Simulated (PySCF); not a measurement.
# C6H5F3O: a tour of settings, part 2 of 2

PySCF 2.14.0. Atoms count from 0. Earlier steps stand in the parts before.

## (6) Excited states and response: PBE0/def2-SVPD

What the job is given:

```
{"job": {"kind": "uv", "xc": "PBE0", "basis": "def2-SVPD", "nstates": 6, "ntriplets": 0, "tda": false, "scf": {"aux": "def2-qzvpp-jkfit", "guess": "vsap"}}, "charge": 0, "multiplicity": 1}
O      1.594691     1.643194    -1.035074
C      1.243258     0.635255    -0.476625
C     -0.102325     0.260690    -0.122521
C     -0.662231    -0.812196     0.475753
C     -2.049725    -0.268166     0.376884
C     -1.421265     0.969337    -0.311531
C      2.298433    -0.434372    -0.052429
F      3.537876    -0.097460    -0.394615
F      2.038084    -1.629294    -0.611849
F      2.286958    -0.627406     1.278601
H     -0.280404    -1.732718     0.878455
H     -2.725230    -0.852720    -0.245118
H     -2.531886    -0.072672     1.332867
H     -1.711094     1.121663    -1.347900
H     -1.519554     1.904854     0.233192
```

With the program's defaults for keys left out, this is: TDDFT PBE0/def2-SVPD, vertical, gas phase, core orbitals frozen in the response.

Output:

```text
final grid: 140128 points
cycle   1  E = -602.9724964906  dE =  1.162e+00  |g| = 2.919e+00  |ddm| = 4.528e+01
cycle   2  E = -590.1211314232  dE =  1.285e+01  |g| = 7.421e+00  |ddm| = 4.786e+01
cycle   3  E = -604.6847732048  dE = -1.456e+01  |g| = 1.650e+00  |ddm| = 1.543e+01
cycle   4  E = -605.1684430386  dE = -4.837e-01  |g| = 8.053e-01  |ddm| = 4.182e+00
cycle   5  E = -605.2579946574  dE = -8.955e-02  |g| = 4.317e-01  |ddm| = 1.695e+00
cycle   6  E = -605.2958121011  dE = -3.782e-02  |g| = 9.825e-02  |ddm| = 7.812e-01
cycle   7  E = -605.2976610017  dE = -1.849e-03  |g| = 4.969e-02  |ddm| = 2.265e-01
cycle   8  E = -605.2980814835  dE = -4.205e-04  |g| = 5.506e-03  |ddm| = 6.643e-02
cycle   9  E = -605.2980859910  dE = -4.508e-06  |g| = 3.210e-03  |ddm| = 1.819e-02
cycle  10  E = -605.2980881116  dE = -2.121e-06  |g| = 4.938e-04  |ddm| = 6.792e-03
cycle  11  E = -605.2980881486  dE = -3.697e-08  |g| = 2.849e-04  |ddm| = 1.659e-03
cycle  12  E = -605.2980881675  dE = -1.891e-08  |g| = 5.665e-05  |ddm| = 5.635e-04
cycle  13  E = -605.2980881681  dE = -5.493e-10  |g| = 3.059e-05  |ddm| = 1.605e-04
converged SCF energy = -605.2980881681

Static polarisability (au): isotropic 75.288, principal 54.113 74.184 97.566

Singlet excitations
state   eV       nm        f      main configurations
  1   3.6910    335.9   0.00043   H->L 0.94
  2   5.3262    232.8   0.31486   H-1->L 0.93
  3   5.9748    207.5   0.00020   H-2->L 0.94
  4   6.4714    191.6   0.00088   H-3->L 0.92
  5   7.2428    171.2   0.05517   H-4->L 0.98
  6   7.2991    169.9   0.00020   H-5->L 0.76, H->L+2 0.18
```

It took 73 s on 1 thread of Arm Neoverse V1, shared host; peak memory 0.99 GiB.

The orbitals next to the gap, with their largest atomic shares:

| orbital | eV | atoms |
| --- | --- | --- |
| HOMO−3 | -10.61 | C5 29 %, C4 28 %, C2 11 % |
| HOMO−2 | -10.16 | C5 25 %, C3 21 %, C4 17 % |
| HOMO−1 | -8.29 | C2 30 %, C3 27 %, O0 12 % |
| HOMO | -8.28 | O0 53 %, C1 12 %, C2 9 % |
| LUMO | -2.59 | O0 26 %, C1 24 %, C3 23 % |
| LUMO+1 | 0.52 | C4 18 %, C5 14 %, C3 12 % |
| LUMO+2 | 0.70 | C2 23 %, C3 16 %, C1 14 % |

With each of the 6 states as a Gaussian band of 0.4 eV half-width at 1/e, the curve within the window shown has maxima at 233 nm (ε 13,000), 171 nm (ε 2,200) L/(mol cm). Beyond the last state computed it falls off for lack of states. The curve at chosen wavelengths:

```json
{"nm": "163", "ε (L/mol/cm)": "1015"}
{"nm": "172", "ε (L/mol/cm)": "2219"}
{"nm": "182", "ε (L/mol/cm)": "699"}
{"nm": "191", "ε (L/mol/cm)": "102"}
{"nm": "201", "ε (L/mol/cm)": "187"}
{"nm": "210", "ε (L/mol/cm)": "1645"}
{"nm": "220", "ε (L/mol/cm)": "7120"}
{"nm": "229", "ε (L/mol/cm)": "12196"}
{"nm": "239", "ε (L/mol/cm)": "11240"}
{"nm": "248", "ε (L/mol/cm)": "6455"}
{"nm": "258", "ε (L/mol/cm)": "2299"}
{"nm": "267", "ε (L/mol/cm)": "677"}
{"nm": "277", "ε (L/mol/cm)": "136"}
{"nm": "286", "ε (L/mol/cm)": "28"}
{"nm": "296", "ε (L/mol/cm)": "8"}
{"nm": "305", "ε (L/mol/cm)": "8"}
{"nm": "315", "ε (L/mol/cm)": "12"}
{"nm": "324", "ε (L/mol/cm)": "16"}
{"nm": "334", "ε (L/mol/cm)": "17"}
{"nm": "343", "ε (L/mol/cm)": "17"}
{"nm": "353", "ε (L/mol/cm)": "14"}
{"nm": "362", "ε (L/mol/cm)": "11"}
{"nm": "372", "ε (L/mol/cm)": "8"}
{"nm": "381", "ε (L/mol/cm)": "5"}
{"nm": "391", "ε (L/mol/cm)": "3"}
{"nm": "400", "ε (L/mol/cm)": "2"}
```

Further results of this job:

| property | computed |
| --- | --- |
| dipole moment (D) | 4.25 |
| polarisability (Å³) | 11.16 |
| HOMO–LUMO gap (eV) | 5.69 |
| −ε(HOMO) (eV) | 8.28 |

## (7) Comparing the runs: NMR shifts

Shifts (ppm) of some atoms, chosen among heavy atoms and hydrogens apart, means over like atoms, with basis size and wall time:

| run | C1 | C3 | C2 | H10 | H11 | O0 | F7 | functions | time |
| --- | --- | --- | --- | --- | --- | --- | --- | --- | --- |
| PBE0/pcSseg-1 | 180.1 | 169.7 | 147.8 | 7.60 | 2.77 | 628.3 | -85.4 | 195 | 19 s |
| PBE0/6-31++G** | 170.5 | 157.2 | 139.8 | 7.70 | 2.73 | 559.3 | -76.9 | 210 | 39 s |

## (8) What came out

This closing draws on all 2 parts.

```
                                                                 quantity                                            value
                                   ¹³C shifts against TMS (PBE0/pcSseg-1)       180.1, 169.7, 147.8, 126.3, 30.9, 29.7 ppm
   ¹H shifts against TMS (PBE0/pcSseg-1, means over atoms taken as alike)                             7.60, 2.88, 2.77 ppm
                                   ¹⁷O shifts against H2O (PBE0/pcSseg-1)                                        628.3 ppm
¹⁹F shifts against CFCl3 (PBE0/pcSseg-1, means over atoms taken as alike)                                        -85.4 ppm
                            largest coupling of the table (PBE0/def2-SVP)  ¹J(C,F) C6–F7, -433.6 Hz (mean over like pairs)
                                          lowest singlet (PBE0/def2-SVPD)                      3.69 eV (336 nm), f = 0.000
                                 brightest single state of those computed                      state 2, 5.33 eV, f = 0.315
                                                 range of the shift of O0                               559.3 to 628.3 ppm
                                            property runs in this session  5, of which 1 failed and 0 gave unsound results
```

What this shows: Single values in the summary come from the first sound run of each kind (PBE0/pcSseg-1; PBE0/def2-SVP; PBE0/def2-SVPD), which need not be the best level. The most deshielded carbon is C1 (ketone carbonyl carbon), at 180.1 ppm: low-lying n→π* states of the double bond to the heteroatom give a large paramagnetic term (-238 ppm). H10 (hydrogen on a β carbon of a C=C–C=O unit) lies farthest downfield among hydrogen, at 7.60 ppm; attached to an sp2 carbon and in the plane of the double bond. At PBE0/pcSseg-1: The widest tensor belongs to O0: span 1257 ppm, with a paramagnetic part of -689 ppm. Of the pairs tabulated at PBE0/def2-SVP, C6–F7 (mean over like pairs) couples most strongly (-433.6 Hz; Fermi contact -413.0 Hz). Couplings across rotatable bonds belong to this one conformer; where others are populated, the observed values are averages. Density functionals describe couplings to fluorine poorly, F–F couplings above all, so those rows are rough. The lowest singlet, at 3.69 eV, is HOMO→LUMO 0.94 and is dark; of the 6 states computed, the strongest absorption comes from state 2 at 5.33 eV. Across the 2 runs the shift of O0 moves most, between 559.3 (PBE0/6-31++G**) and 628.3 ppm (PBE0/pcSseg-1). Couplings from bases without tight functions are rough.
